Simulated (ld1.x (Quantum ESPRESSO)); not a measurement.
**A TM potential for Ir, from input to tests**

Aim: build the potential from the settings below, then test how well it stands in for the atom: other configurations, scattering, ghost states and the plane-wave cutoff that it needs.

The numbers are computed with ld1.x (Quantum ESPRESSO) 7.5 (PBEsol, non-relativistic, spin-unpolarised reference atom).

**1. The atom and the settings**

Typed settings, in words:

```
element                        : iridium (Ir, Z = 77)
type                           : norm-conserving Troullier–Martins (Kleinman–Bylander form)
frozen core                    : [Kr] 4d10 4f14 5s2
valence charge                 : 15
reference configuration        : 5p6 5d7 6s1.75 6p0.25
partial waves                  : 6s (bound): rc 2.05 bohr; 5d (bound): rc 1.95 bohr; 5p (bound): rc 1.90 bohr
occupied shells without a wave : 6p
local potential                : the p channel
core correction                : Bessel-smoothed model core inside 1.45 bohr
```

The nodes and maxima of the atom's own shells, from an earlier all-electron run, set the scale for the radii.

All-electron outer shells of the reference configuration (PBEsol, non-relativistic, ld1.x):

| shell | level (eV) | outermost node (bohr) | outermost maximum (bohr) |
| --- | --- | --- | --- |
| 5s | -79.38 | 0.55 | 0.98 |
| 4f | -74.59 | – | 0.39 |
| 5p | -51.46 | 0.56 | 1.04 |
| 5d | -9.33 | 0.59 | 1.28 |
| 6s | -5.37 | 1.29 | 2.70 |
| 6p | -1.59 | 1.45 | 3.56 |

**2. The generation run**

Input file Ir.in:

```
 &input
   title='Ir', zed=77., rel=0, dft='PBESOL', iswitch=3,
   config='[Xe] 4f14 5d7 6s1.75 6p0.25',
   nld=3, rlderiv=2.25, eminld=-6.0, emaxld=5.0, deld=0.02
 /
 &inputp
   pseudotype=2, tm=.true., lloc=1,
   nlcc=.true., new_core_ps=.true., rcore=1.45,
   file_pseudopw='Ir.UPF', file_wfcaegen='ae.wfc', file_wfcncgen='nc.wfc', file_beta='beta', file_chi='chi'
 /
3
6S  1  0   1.75   0.00  2.05  2.05  0.0
5D  3  2   7.00   0.00  1.95  1.95  0.0
5P  2  1   6.00   0.00  1.90  1.90  0.0
 &test
   configts(1)='5p6 5d7 6s1.75 6p0.25'
 /
```

Run with:

```bash
$ ld1.x < Ir.in > Ir.out
```

The output, Ir.out (without the banner and most projector matrices):

```text
     Program LD1 v.7.5
     --------------------------- All-electron run ----------------------------

     Ir

     atomic number is 77.00
     dft =PBESOL   lsd =0 sic =0 latt =0  beta=0.20 tr2=1.0E-14
     Exchange-correlation= PBESOL
                           (   1   4  10   8   0   0   0)
     mesh =1277 r(mesh) = 100.10249 a.u. xmin = -7.00 dx = 0.01250
     1 Ry =  13.60569312 eV

     n l     nl                  e(Ry)          e(Ha)          e(eV)
     1 0     1S 1( 2.00)     -5089.5963     -2544.7981    -69247.4853
     2 0     2S 1( 2.00)      -844.5926      -422.2963    -11491.2678
     2 1     2P 1( 6.00)      -811.1437      -405.5719    -11036.1726
     3 0     3S 1( 2.00)      -195.9273       -97.9637     -2665.7271
     3 1     3P 1( 6.00)      -180.2479       -90.1240     -2452.3982
     4 0     4S 1( 2.00)       -40.6584       -20.3292      -553.1859
     4 1     4P 1( 6.00)       -33.9802       -16.9901      -462.3248
     3 2     3D 1(10.00)      -150.9784       -75.4892     -2054.1652
     5 0     5S 1( 2.00)        -5.8340        -2.9170       -79.3762
     5 1     5P 1( 6.00)        -3.7824        -1.8912       -51.4622
     4 2     4D 1(10.00)       -21.7372       -10.8686      -295.7503
     4 3     4F 1(14.00)        -5.4823        -2.7411       -74.5899
     5 2     5D 1( 7.00)        -0.6854        -0.3427        -9.3252
     6 0     6S 1( 1.75)        -0.3945        -0.1973        -5.3679
     6 1     6P 1( 0.25)        -0.1169        -0.0585        -1.5906

     final scf error:  5.9E-15 reached in  26 iterations

     Etot =  -33610.998987 Ry,  -16805.499493 Ha, -457300.937772 eV

     Ekin =   33601.781650 Ry,   16800.890825 Ha,  457175.529519 eV
     Encl =  -80045.725307 Ry,  -40022.862653 Ha,-1089077.574328 eV
     Eh   =   13479.247091 Ry,    6739.623546 Ha,  183394.499453 eV
     Exc  =    -646.302422 Ry,    -323.151211 Ha,   -8793.392415 eV

     normalization and overlap integrals

     s(1S/1S) =  1.000000  <r> =   0.0197  <r2> =    0.0005  r(max) =   0.0130
     s(2S/2S) =  1.000000  <r> =   0.0829  <r2> =    0.0081  r(max) =   0.0711
     s(2P/2P) =  1.000000  <r> =   0.0701  <r2> =    0.0060  r(max) =   0.0554
     s(3S/3S) =  1.000000  <r> =   0.2099  <r2> =    0.0502  r(max) =   0.1957
     s(3P/3P) =  1.000000  <r> =   0.2001  <r2> =    0.0463  r(max) =   0.1838
     s(4S/4S) =  1.000000  <r> =   0.4646  <r2> =    0.2432  r(max) =   0.4355
     s(4P/4P) =  1.000000  <r> =   0.4698  <r2> =    0.2506  r(max) =   0.4355
     s(3D/3D) =  1.000000  <r> =   0.1750  <r2> =    0.0358  r(max) =   0.1432
     s(5S/5S) =  1.000000  <r> =   1.0773  <r2> =    1.3027  r(max) =   0.9814
     s(5P/5P) =  1.000000  <r> =   1.1786  <r2> =    1.5723  r(max) =   1.0447
     s(4D/4D) =  1.000000  <r> =   0.4809  <r2> =    0.2672  r(max) =   0.4301
     s(4F/4F) =  1.000000  <r> =   0.5213  <r2> =    0.3309  r(max) =   0.3891
     s(5D/5D) =  1.000000  <r> =   1.6588  <r2> =    3.2846  r(max) =   1.2760
     s(6S/6S) =  1.000000  <r> =   3.2412  <r2> =   12.0308  r(max) =   2.7012
     s(6P/6P) =  1.000000  <r> =   4.6040  <r2> =   25.1053  r(max) =   3.5562

     ------------------------ End of All-electron run ------------------------

     --------------------- Generating NC pseudopotential ---------------------

      Generating local pot.: lloc=1, matching radius rcloc =   1.9000

      Computing core charge for nlcc:

       r > 1.46 : true rho core
      Core charge pseudized with two Bessel functions
      Integrated core pseudo-charge :   5.91

      Wfc   6S  rcut= 2.026  Using Troullier-Martins method

      Wfc   5D  rcut= 1.927  Using Troullier-Martins method

     ------------------- End of pseudopotential generation -------------------

     [... the all-electron block is printed once more ...]


     Computing logarithmic derivative in   2.25345
     Computing logarithmic derivative in   2.25345
     Computing the partial wave expansion
     R is outside the sphere for l=    0 j= 0.00
       no projector for channel:   1
     R is outside the sphere for l=    2 j= 0.00

     ---------------------- Testing the pseudopotential ----------------------

     Ir

     atomic number is 77.00   valence charge is 15.00
     dft =PBESOL   lsd =0 sic =0 latt =0  beta=0.20 tr2=1.0E-14
     mesh =1277 r(mesh) = 100.10249 xmin = -7.00 dx = 0.01250

     n l     nl             e AE (Ry)        e PS (Ry)    De AE-PS (Ry)
     2 1     5P   1( 6.00)       -3.78240       -3.78240       -0.00000
     3 2     5D   1( 7.00)       -0.68539       -0.68539       -0.00000
     1 0     6S   1( 1.75)       -0.39454       -0.39454       -0.00000
     3 1     6P   1( 0.25)       -0.11690       -0.13089        0.01399  !

     eps = 5.8E-15  iter = 18

     Etot =  -33610.998987 Ry,  -16805.499493 Ha, -457300.937772 eV
     Etotps =  -158.756042 Ry,     -79.378021 Ha,   -2159.985987 eV

     Ekin =      57.161771 Ry,      28.580885 Ha,     777.725514 eV
     Encl =    -314.063290 Ry,    -157.031645 Ha,   -4273.048743 eV
     Ehrt =     125.900592 Ry,      62.950296 Ha,    1712.964822 eV
     Ecxc =     -28.195927 Ry,     -14.097964 Ha,    -383.625132 eV
     (Ecc =      -8.144662 Ry,      -4.072331 Ha,    -110.813773 eV)
     Epseu=       0.440812 Ry,       0.220406 Ha,       5.997552 eV

     ---------------------- End of pseudopotential test ----------------------
```

Wall time 1.5 s (1 thread, shared host). (Generation and the later configuration tests together.)

Partial waves on a coarse radial grid (AE all-electron, PS pseudo):

| r (bohr) | 5d AE | 5d PS | 6s AE | 6s PS |
| --- | --- | --- | --- | --- |
| 0.103 | 0.2674 | 0.0023 | -0.0313 | 0.0340 |
| 0.205 | -0.0125 | 0.0178 | -0.0696 | 0.0659 |
| 0.308 | -0.3538 | 0.0570 | 0.1457 | 0.0947 |
| 0.410 | -0.3797 | 0.1246 | 0.1658 | 0.1186 |
| 0.513 | -0.1908 | 0.2207 | 0.0321 | 0.1372 |
| 0.615 | 0.0675 | 0.3364 | -0.1255 | 0.1500 |
| 0.718 | 0.3171 | 0.4623 | -0.2394 | 0.1582 |
| 0.820 | 0.5190 | 0.5827 | -0.2885 | 0.1630 |
| 0.923 | 0.6691 | 0.6881 | -0.2803 | 0.1665 |
| 1.025 | 0.7678 | 0.7682 | -0.2295 | 0.1708 |
| 1.128 | 0.8255 | 0.8211 | -0.1510 | 0.1782 |
| 1.230 | 0.8503 | 0.8466 | -0.0591 | 0.1907 |
| 1.332 | 0.8509 | 0.8491 | 0.0373 | 0.2102 |
| 1.435 | 0.8343 | 0.8337 | 0.1327 | 0.2388 |
| 1.538 | 0.8058 | 0.8057 | 0.2218 | 0.2773 |
| 1.640 | 0.7700 | 0.7700 | 0.3016 | 0.3248 |
| 1.743 | 0.7294 | 0.7294 | 0.3725 | 0.3791 |
| 1.845 | 0.6869 | 0.6869 | 0.4327 | 0.4337 |
| 1.948 | 0.6434 | 0.6434 | 0.4839 | 0.4839 |
| 2.050 | 0.6008 | 0.6008 | 0.5255 | 0.5255 |
| 2.153 | 0.5590 | 0.5590 | 0.5590 | 0.5590 |
| 2.255 | 0.5192 | 0.5192 | 0.5846 | 0.5846 |
| 2.358 | 0.4810 | 0.4810 | 0.6037 | 0.6037 |
| 2.460 | 0.4454 | 0.4454 | 0.6165 | 0.6165 |
| 2.562 | 0.4119 | 0.4119 | 0.6241 | 0.6241 |
| 2.665 | 0.3802 | 0.3802 | 0.6272 | 0.6272 |

**3. Testing the new file in other configurations**

Input file Ir.test.in:

```
 &input
   title='Ir', zed=77., rel=0, dft='PBESOL', iswitch=2,
   config='[Xe] 4f14 5d7 6s1.75 6p0.25'
 /
 &test
   file_pseudo='Ir.UPF', nconf=8,
   configts(1)='5p6 5d7 6s1.75 6p0.25',
   configts(2)='5p6 5d7 6s2 6p0',
   configts(3)='5p6 5d7 6s1 6p0',
   configts(4)='5p6 5d7 6s0 6p0',
   configts(5)='5p6 5d7 6s1 6p1',
   configts(6)='5p6 5d6 6s2 6p0',
   configts(7)='5p6 5d6 6s2 6p1',
   configts(8)='5p5 5d7 6s2 6p0'
 /
```

Run with:

```bash
$ ld1.x < Ir.test.in > Ir.test.out
```

Ir.test.out, the pseudopotential blocks:

```text
     ---------------------- Testing the pseudopotential ----------------------

     Ir

     atomic number is 77.00   valence charge is 15.00
     dft =PBESOL   lsd =0 sic =0 latt =0  beta=0.20 tr2=1.0E-14
     mesh =1277 r(mesh) = 100.10249 xmin = -7.00 dx = 0.01250

     n l     nl             e AE (Ry)        e PS (Ry)    De AE-PS (Ry)
     2 1     5P   1( 6.00)       -3.78240       -3.78240       -0.00000
     3 2     5D   1( 7.00)       -0.68539       -0.68539       -0.00000
     1 0     6S   1( 1.75)       -0.39454       -0.39454       -0.00000
     3 1     6P   1( 0.25)       -0.11690       -0.13089        0.01399  !

     eps = 6.5E-15  iter = 18

     Etot =  -33610.998987 Ry,  -16805.499493 Ha, -457300.937771 eV
     Etotps =  -158.756043 Ry,     -79.378021 Ha,   -2159.985999 eV

     Ekin =      57.161771 Ry,      28.580885 Ha,     777.725509 eV
     Encl =    -314.063291 Ry,    -157.031645 Ha,   -4273.048758 eV
     Ehrt =     125.900593 Ry,      62.950296 Ha,    1712.964831 eV
     Ecxc =     -28.195927 Ry,     -14.097964 Ha,    -383.625133 eV
     (Ecc =      -8.144662 Ry,      -4.072331 Ha,    -110.813773 eV)
     Epseu=       0.440812 Ry,       0.220406 Ha,       5.997552 eV

     ---------------------- End of pseudopotential test ----------------------

     ---------------------- Testing the pseudopotential ----------------------

     Ir

     [...]
     n l     nl             e AE (Ry)        e PS (Ry)    De AE-PS (Ry)
     2 1     5P   1( 6.00)       -3.75368       -3.75908        0.00539  !
     3 2     5D   1( 7.00)       -0.65809       -0.66262        0.00453
     1 0     6S   1( 2.00)       -0.37602       -0.37890        0.00288
     3 1     6P   1( 0.00)       -0.10206       -0.11840        0.01633  !

     eps = 6.5E-15  iter = 18

     Etot =  -33611.067917 Ry,  -16805.533959 Ha, -457301.875620 eV
     Etotps =  -158.821566 Ry,     -79.410783 Ha,   -2160.877493 eV
     dEtot_ae =      -0.068931 Ry
     dEtot_ps =      -0.065524 Ry,   Delta E=      -0.003407 Ry

     [...]
     ---------------------- End of pseudopotential test ----------------------

     ---------------------- Testing the pseudopotential ----------------------

     Ir

     [...]
     n l     nl             e AE (Ry)        e PS (Ry)    De AE-PS (Ry)
     2 1     5P   1( 6.00)       -4.32354       -4.32944        0.00590  !
     3 2     5D   1( 7.00)       -1.21962       -1.22583        0.00621  !
     1 0     6S   1( 1.00)       -0.85131       -0.85867        0.00736  !
     3 1     6P   1( 0.00)       -0.51206       -0.54389        0.03183  !

     eps = 3.8E-15  iter = 20

     Etot =  -33610.458756 Ry,  -16805.229378 Ha, -457293.587562 eV
     Etotps =  -158.207309 Ry,     -79.103655 Ha,   -2152.520101 eV
     dEtot_ae =       0.540230 Ry
     dEtot_ps =       0.548733 Ry,   Delta E=      -0.008503 Ry

     [...]
     ---------------------- End of pseudopotential test ----------------------

     ---------------------- Testing the pseudopotential ----------------------

     Ir

     [...]
     n l     nl             e AE (Ry)        e PS (Ry)    De AE-PS (Ry)
     2 1     5P   1( 6.00)       -4.96787       -4.97070        0.00282
     3 2     5D   1( 7.00)       -1.84851       -1.85446        0.00595  !
     1 0     6S   1( 0.00)       -1.37035       -1.38218        0.01183  !
     3 1     6P   1( 0.00)       -0.97436       -1.02371        0.04936  !

     eps = 4.6E-16  iter = 15

     Etot =  -33609.350917 Ry,  -16804.675459 Ha, -457278.514646 eV
     Etotps =  -157.089944 Ry,     -78.544972 Ha,   -2137.317574 eV
     dEtot_ae =       1.648069 Ry
     dEtot_ps =       1.666099 Ry,   Delta E=      -0.018029 Ry

     [...]
     ---------------------- End of pseudopotential test ----------------------

     ---------------------- Testing the pseudopotential ----------------------

     Ir

     [...]
     n l     nl             e AE (Ry)        e PS (Ry)    De AE-PS (Ry)
     2 1     5P   1( 6.00)       -3.86227       -3.84675       -0.01552  !
     3 2     5D   1( 7.00)       -0.76081       -0.74820       -0.01261  !
     1 0     6S   1( 1.00)       -0.44421       -0.43678       -0.00743  !
     3 1     6P   1( 1.00)       -0.15572       -0.16472        0.00900  !

     eps = 1.8E-15  iter = 21

     Etot =  -33610.786566 Ry,  -16805.393283 Ha, -457298.047644 eV
     Etotps =  -158.555075 Ry,     -79.277537 Ha,   -2157.251690 eV
     dEtot_ae =       0.212420 Ry
     dEtot_ps =       0.200968 Ry,   Delta E=       0.011452 Ry

     [...]
     ---------------------- End of pseudopotential test ----------------------

     ---------------------- Testing the pseudopotential ----------------------

     Ir

     [...]
     n l     nl             e AE (Ry)        e PS (Ry)    De AE-PS (Ry)
     2 1     5P   1( 6.00)       -4.59610       -4.60226        0.00616  !
     3 2     5D   1( 6.00)       -1.43776       -1.44368        0.00592  !
     1 0     6S   1( 2.00)       -0.94769       -0.95154        0.00385
     3 1     6P   1( 0.00)       -0.57960       -0.61702        0.03741  !

     eps = 6.0E-15  iter = 23

     Etot =  -33610.030503 Ry,  -16805.015251 Ha, -457287.760875 eV
     Etotps =  -157.778931 Ry,     -78.889465 Ha,   -2146.691715 eV
     dEtot_ae =       0.968484 Ry
     dEtot_ps =       0.977112 Ry,   Delta E=      -0.008628 Ry

     [...]
     ---------------------- End of pseudopotential test ----------------------

     ---------------------- Testing the pseudopotential ----------------------

     Ir

     [...]
     n l     nl             e AE (Ry)        e PS (Ry)    De AE-PS (Ry)
     2 1     5P   1( 6.00)       -4.10645       -4.08759       -0.01887  !
     3 2     5D   1( 6.00)       -0.95099       -0.93564       -0.01535  !
     1 0     6S   1( 2.00)       -0.51072       -0.50010       -0.01062  !
     3 1     6P   1( 1.00)       -0.18884       -0.20294        0.01409  !

     eps = 9.5E-15  iter = 23

     Etot =  -33610.409083 Ry,  -16805.204541 Ha, -457292.911715 eV
     Etotps =  -158.182814 Ry,     -79.091407 Ha,   -2152.186826 eV
     dEtot_ae =       0.589904 Ry
     dEtot_ps =       0.573229 Ry,   Delta E=       0.016676 Ry

     [...]
     ---------------------- End of pseudopotential test ----------------------

     ---------------------- Testing the pseudopotential ----------------------

     Ir

     [...]
     n l     nl             e AE (Ry)        e PS (Ry)    De AE-PS (Ry)
     2 1     5P   1( 5.00)       -4.69790       -4.70892        0.01103  !
     3 2     5D   1( 7.00)       -1.50344       -1.50840        0.00496
     1 0     6S   1( 2.00)       -0.95902       -0.96060        0.00158
     3 1     6P   1( 0.00)       -0.58447       -0.62669        0.04221  !

     eps = 4.7E-15  iter = 21

     Etot =  -33606.853914 Ry,  -16803.426957 Ha, -457244.541177 eV
     Etotps =  -154.599109 Ry,     -77.299555 Ha,   -2103.428037 eV
     dEtot_ae =       4.145073 Ry
     dEtot_ps =       4.156934 Ry,   Delta E=      -0.011860 Ry

     [...]
     ---------------------- End of pseudopotential test ----------------------
```

Energies count from the reference configuration 5p6 5d7 6s1.75 6p0.25; the error is all-electron less pseudo.

```tsv
valence configuration	charge	ΔE all-electron (eV)	error AE − PS (meV)
5p6 5d7 6s2 6p0	0	-0.938	-46
5p6 5d7 6s1 6p0	+1	7.350	-116
5p6 5d7 6s0 6p0	+2	22.423	-245
5p6 5d7 6s1 6p1	0	2.890	+156
5p6 5d6 6s2 6p0	+1	13.177	-117
5p6 5d6 6s2 6p1	0	8.026	+227
5p5 5d7 6s2 6p0	+1	56.397	-161
```

**4. Logarithmic derivatives**

Taken from the files of the generation run. The phase is arctan(r·u′/u) with u = r·R, unwrapped, with energies in Ry. A pole is an energy at which the radial function vanishes at the test radius. The pseudo phase is shifted by a multiple of π to meet the all-electron one at the reference energy. Levels narrower than the energy grid can be missing from the poles. The last column is the largest difference on the grid between −1 and +1 Ry.

```tsv
channel	radius (bohr)	reference (Ry)	poles AE	poles PS	window around the reference with phases within 0.05 rad (Ry)	largest difference near zero (rad)
s	2.25	-0.39	-5.73, 4.70	-2.78, 3.94	-2.3 to 4.2	0.008
p	2.25	-3.78	-3.57	-3.57, 4.93	below -0.2	0.263
d	2.25	-0.69	0.12	0.07	below 1.1	0.031
```

Phases (rad) along the scan:

| E (Ry) | p AE | p PS | d AE | d PS |
| --- | --- | --- | --- | --- |
| -6.00 | 1.352 | 1.351 | 1.382 | 1.381 |
| -5.48 | 1.329 | 1.328 | 1.372 | 1.370 |
| -4.96 | 1.290 | 1.288 | 1.359 | 1.358 |
| -4.44 | 1.187 | 1.184 | 1.345 | 1.343 |
| -3.92 | -0.600 | -0.604 | 1.326 | 1.323 |
| -3.40 | -1.642 | -1.643 | 1.301 | 1.297 |
| -2.88 | -1.736 | -1.739 | 1.264 | 1.260 |
| -2.36 | -1.785 | -1.789 | 1.206 | 1.200 |
| -1.84 | -1.826 | -1.834 | 1.091 | 1.081 |
| -1.32 | -1.872 | -1.885 | 0.733 | 0.715 |
| -0.80 | -1.931 | -1.954 | -0.766 | -0.768 |
| -0.28 | -2.014 | -2.060 | -1.427 | -1.432 |
| 0.24 | -2.150 | -2.251 | -1.599 | -1.614 |
| 0.76 | -2.402 | -2.665 | -1.688 | -1.718 |
| 1.28 | -2.921 | -3.453 | -1.755 | -1.814 |
| 1.80 | -3.652 | -4.072 | -1.823 | -1.946 |
| 2.32 | -4.120 | -4.353 | -1.907 | -2.220 |
| 2.84 | -4.347 | -4.493 | -2.031 | -3.051 |
| 3.36 | -4.471 | -4.577 | -2.257 | -4.073 |
| 3.88 | -4.548 | -4.634 | -2.743 | -4.415 |
| 4.40 | -4.601 | -4.677 | -3.548 | -4.554 |
| 4.92 | -4.640 | -4.712 | -4.084 | -4.630 |

**5. Cutoff and ghost test in a Bessel basis**

This step uses the generator's waves and projectors in a separate script. Basis: spherical Bessel functions vanishing at 20 bohr, q² up to the cutoff; potential fixed at the reference.

All-electron valence levels (Ry): 6s -0.3945, 5d -0.6854, 5p -3.7824, 6p -0.1169. The lowest levels of each channel (Ry) by cutoff; the last column sums, over occupied levels, occupation times the distance from the level at 400 Ry. A positive value at high cutoff is not a bound level.

| cutoff (Ry) | s #1 | s #2 | d #1 | p #1 | p #2 | f #1 | Σ f·Δε (mRy) |
| --- | --- | --- | --- | --- | --- | --- | --- |
| 8 | -0.9406 | -0.2558 | -0.1755 | -2.9237 | -0.0672 | 0.0978 | 8980.0 |
| 15 | -2.5686 | -0.3859 | -0.5041 | -3.6986 | -0.1154 | 0.0978 | 1791.5 |
| 25 | -2.8374 | -0.3925 | -0.6570 | -3.7804 | -0.1301 | 0.0978 | 214.6 |
| 40 | -2.8466 | -0.3940 | -0.6850 | -3.7817 | -0.1308 | 0.0978 | 8.2 |
| 55 | -2.8472 | -0.3943 | -0.6853 | -3.7824 | -0.1309 | 0.0978 | 1.2 |
| 60 | -2.8474 | -0.3943 | -0.6853 | -3.7824 | -0.1309 | 0.0978 | 0.9 |
| 80 | -2.8475 | -0.3944 | -0.6854 | -3.7824 | -0.1309 | 0.0978 | 0.3 |
| 400 | -2.8479 | -0.3945 | -0.6854 | -3.7824 | -0.1309 | 0.0978 | 0.0 |

The sum stays within 10 mRy from 40 Ry and within 1 mRy from 60 Ry. The sum leaves out empty levels, which can need more. Ghost test: ghost state, bound below the all-electron valence or empty levels of the same l: s at -38.7 eV.

**6. Summary of results**

| quantity | value |
| --- | --- |
| cutoffs for 10 and 1 mRy, occupied levels | 40 Ry and 60 Ry |
| bound ghosts | s at -38.75 eV |
| largest miss of a reference level | 190 meV (6p) |
| largest test error (AE − PS) | -245 meV, for 5p6 5d7 6s0 6p0 |
| largest phase difference near zero energy, channels read | 0.263 rad |

In words: A bound ghost (s) makes it unfit for use: electrons can fall into a state that the atom doesn't have. Already in the reference configuration the 6p level is off by 190 meV; it has no partial wave or projector of its own. By total energies transferability is poor: the largest error is 245 meV on 22.4 eV, for 5p6 5d7 6s0 6p0. By its cutoff, 40 Ry for the looser tolerance, it is of middling hardness. Of the channels read, p scatters worst near zero energy, by up to 0.26 rad. A non-relativistic atom is unphysical at this Z; the numbers test the scheme, not the element. All of this concerns the isolated atom, not yet a solid.
